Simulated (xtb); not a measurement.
# CH5NSn (SMILES [CH3][Sn][NH2]) at GFN1-xTB (ddCOSMO ch2cl2, etemp 1 K)

Aim: energy and forces of CH5NSn. 

The results are computed with xtb 6.7.1.

1 further run of the same task is left out (set aside as unsound or not needed).

### Step 1. Starting point

The species is CH5NSn (8 atoms), meant as a singlet with charge 0. SMILES: `[CH3][Sn][NH2]`. All atoms were displaced at random from a relaxed shape.

Bond lengths: C1–Sn2 2.199 Å, Sn2–N3 2.024 Å, C1–H4 1.085 Å, C1–H5 1.087 Å, C1–H6 1.131 Å, N3–H7 1.005 Å, N3–H8 1.027 Å. Angles: C1–Sn2–N3 92.7°, Sn2–C1–H4 112.3°, Sn2–C1–H5 111.2°, Sn2–C1–H6 107.5°, Sn2–N3–H7 125.1°, Sn2–N3–H8 123.7°, H4–C1–H5 110.7°, H4–C1–H6 107.8°, H5–C1–H6 107.0°, H7–N3–H8 111.1°.

### Step 2. Energy and gradient at GFN1-xTB (ddCOSMO ch2cl2, etemp 1 K)

The input, xcontrol:

```
$scc
   broydamp=0.6
$end
```

The input, input.xyz:

```xyz
8

C     -0.73166400     0.92129700    -0.63904400
Sn     1.33164200     0.72162100     0.09489500
N      1.01297100    -1.16057200     0.76677500
H     -1.03581000     0.07618600    -1.24811600
H     -0.86765500     1.85335900    -1.18084200
H     -1.41198700     0.96078100     0.26316000
H      1.70310600    -1.74123000     1.20929800
H      0.12002000    -1.65807700     0.66612700
```

Command:

```console
$ xtb input.xyz --cosmo ch2cl2 --gfn 1 --grad -c 0 --etemp 1 --input xcontrol > input.out 2> xtb.err
```

Standard output:

```text
* xtb version 6.7.1
[...]
      * Solvation model:               COSMO
        Solvent                        ch2cl2
[...]
        Solvent mass                       8.4930E+01 g/mol
[...]
          :  # basis functions                  28          :
[...]
          :  # electrons                        18          :
[...]
          :  Hamiltonian                  GFN1-xTB          :
[...]
          :  net charge                          0          :
          :  unpaired electrons                  0          :
[...]
   *** convergence criteria satisfied after 10 iterations ***
[...]
         ::                     SUMMARY                     ::
         :::::::::::::::::::::::::::::::::::::::::::::::::::::
         :: total energy             -10.511305663577 Eh    ::
         :: w/o Gsasa/hb/shift       -10.495949956458 Eh    ::
         :: gradient norm              0.057166999669 Eh/a0 ::
         :: HOMO-LUMO gap              3.478971734651 eV    ::
         ::.................................................::
         :: SCC energy               -10.598822185241 Eh    ::
         :: -> electrostatic           0.029329792186 Eh    ::
         :: -> Gsolv                  -0.017906609937 Eh    ::
         ::    -> Gelec               -0.002550902817 Eh    ::
         ::    -> Gsasa               -0.015355707120 Eh    ::
         ::    -> Ghb                  0.000000000000 Eh    ::
         ::    -> Gshift               0.000000000000 Eh    ::
         :: repulsion energy           0.089675404736 Eh    ::
         :: dispersion energy         -0.002158883072 Eh    ::
         :: halogen bond corr.         0.000000000000 Eh    ::
[...]
         9        2.0000           -0.3931386             -10.6978 (HOMO)
        10                         -0.2652887              -7.2189 (LUMO)
[...]
     #   Z sym  total        # sym  WBO       # sym  WBO       # sym  WBO
 ---------------------------------------------------------------------------
     1   6      3.936 --     5      0.987     4      0.983     6      0.973
                             2      0.968
     2  50      2.250 --     3      1.247     1      0.968
     3   7      3.177 --     2      1.247     8      0.952     7      0.950
     4   1      0.998 --     1      0.983
     5   1      1.001 --     1      0.987
     6   1      0.999 --     1      0.973
     7   1      0.965 --     3      0.950
     8   1      0.961 --     3      0.952
 ---------------------------------------------------------------------------
[...]
          | TOTAL ENERGY              -10.511305663577 Eh   |
          | GRADIENT NORM               0.057166999669 Eh/α |
          | HOMO-LUMO GAP               3.478971734651 eV   |
           -------------------------------------------------
[...]
```

Standard error:

```text
normal termination of xtb
```

Wall time 0.062 s (1 thread of Arm Neoverse V1, shared host).

### Step 3. Summary of results

At GFN1-xTB (ddCOSMO ch2cl2, etemp 1 K):

| quantity | value |
| --- | --- |
| total energy | -10.51131 Eh |
| dipole moment | 2.11 D |
| HOMO energy | -10.70 eV |
| LUMO energy | -7.22 eV |
| HOMO–LUMO gap | 3.48 eV |
| dispersion energy | -5.67 kJ/mol |
| solvent term in the energy | -47.0 kJ/mol |
| largest force on an atom | 1.519 eV/Å |

**Reading.** Mulliken charges run from -0.56 on N3 to +0.38 on Sn2.
